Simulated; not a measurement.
# UCCSD/STO-3G run of CaBr (SMILES [Ca][Br])

Aim: the electronic atomisation energy of CaBr at UCCSD/STO-3G, from 3 runs. 

The calculation is run with an electronic-structure code.

42 further runs of the same task are left out: 11 that didn't finish, 31 set aside as unsound or not needed.

## (1) The molecule

The species is CaBr (2 atoms), meant as a doublet with charge 0. SMILES: `[Ca][Br]`. Geometry: relaxed at PBE0-D4/def2-TZVP.

Bond lengths: Ca1–Br2 2.596 Å.

## (2) The energy at UCCSD/STO-3G

Input file run.yaml:

```yaml
crystal:
  periodic: [false, false, false]
  atoms:
    - {symbol: Ca, position_ang: [0.000000, -0.000000, 0.018570]}
    - {symbol: Br, position_ang: [-0.000000, 0.000000, 2.614140]}
basis:
  gaussian:
    orbitals: STO-3G
magnetization:
  spin_polarized: true
  initial_magnetization: 1
correlation:
  method: ccsd
  frozen_orbitals: {Br: 9, Ca: 5}
accuracy: high
scf:
  omitted_lower_state_checks: [cluster_reference, increment]
```

Started as:

```sh
dft run run.yaml --threads 1 --pin off --max-ram 3480MiB --events-out events.jsonl --progress --plain --runs-dir runs
```

Output, shortened:

```text
Warning: RAYON_NUM_THREADS=1 ignored (pool sized by the plan → 1); use --threads N
Functional definition: HF
  name "HF"
[...]
494 factors; integrals over basis functions are off by at most 4.2e-9 eV
[...]
mean field -87476.32962949 eV, -3214.6958202978 hartree, gradient 2.3e-8 eV, S^2 0.753473; 0 other end points of the search recorded, 0 dependent functions left out
14 core orbitals not correlated: weight in the atoms' cores, before any rotation towards them, 1.000 or more for the frozen orbitals, at most 0.000 for the correlated occupied ones
reference -87476.32962949 eV, -3214.6958202978 hartree; 14, 13 occupied and 3, 4 virtual orbitals, 494 factors
second order -0.37166347 eV of doubles, -0.00000000 eV of singles
cycle   1  -0.40956979 eV  change   -3.8e-2 eV  update   5.2e-2
[...]
cycle  20  -0.47960668 eV  change  -3.4e-10 eV  update   2.3e-9
Total energy: -87476.80923616 eV, -3214.7134455181 hartree
Checks for a lower state left out: cluster_reference, increment
```

Wall time 0.6 s (1 thread of Arm Neoverse V2, shared host).

## (3) The Br atom at the same level

Input file job.yaml:

```yaml
crystal:
  periodic: [false, false, false]
  atoms:
    - {symbol: Br, position_ang: [0.000000, 0.000000, 0.000000]}
basis:
  gaussian:
    orbitals: STO-3G
scf:
  omitted_lower_state_checks: [cluster_reference, increment]
accuracy: high
correlation:
  method: ccsd
  frozen_orbitals: {Br: 9}
magnetization:
  spin_polarized: true
  initial_magnetization: 1
```

Run the same way, it converges to -2544.63678 Eh (log not shown).

## (4) The Ca atom at the same level

Input file run.yaml:

```yaml
crystal:
  periodic: [false, false, false]
  atoms:
    - {symbol: Ca, position_ang: [0.000000, 0.000000, 0.000000]}
basis:
  gaussian:
    orbitals: STO-3G
scf:
  omitted_lower_state_checks: [cluster_reference, increment]
correlation:
  method: ccsd
  frozen_orbitals: {Ca: 5}
accuracy: high
```

Run the same way, it converges to -670.02160 Eh (log not shown).

## (5) What came out

At UCCSD/STO-3G, 14 core orbitals frozen:

| quantity | value |
| --- | --- |
| molecule: total energy | -3214.71345 Eh |
| molecule: correlation energy (14 core orbitals frozen) | -17.6 mEh |
| molecule: ⟨S²⟩ of the reference determinant | 0.753 |
| molecule: T1 diagnostic | 0.012 |
| Br atom: total energy | -2544.63678 Eh |
| Br atom: correlation energy (9 core orbitals frozen) | 0.0 mEh |
| Br atom: ⟨S²⟩ of the reference determinant | 0.750 |
| Br atom: T1 diagnostic | 0.000 |
| Ca atom: total energy | -670.02160 Eh |
| Ca atom: correlation energy (5 core orbitals frozen) | -32.7 mEh |
| Ca atom: T1 diagnostic | 0.001 |
| electronic atomisation energy | 1.498 eV |

Taking the molecule apart into free atoms costs 1.50 eV (35 kcal/mol), before zero-point energy and without spin-orbit coupling. In a minimal basis such a difference can be off by several eV, whatever the method.
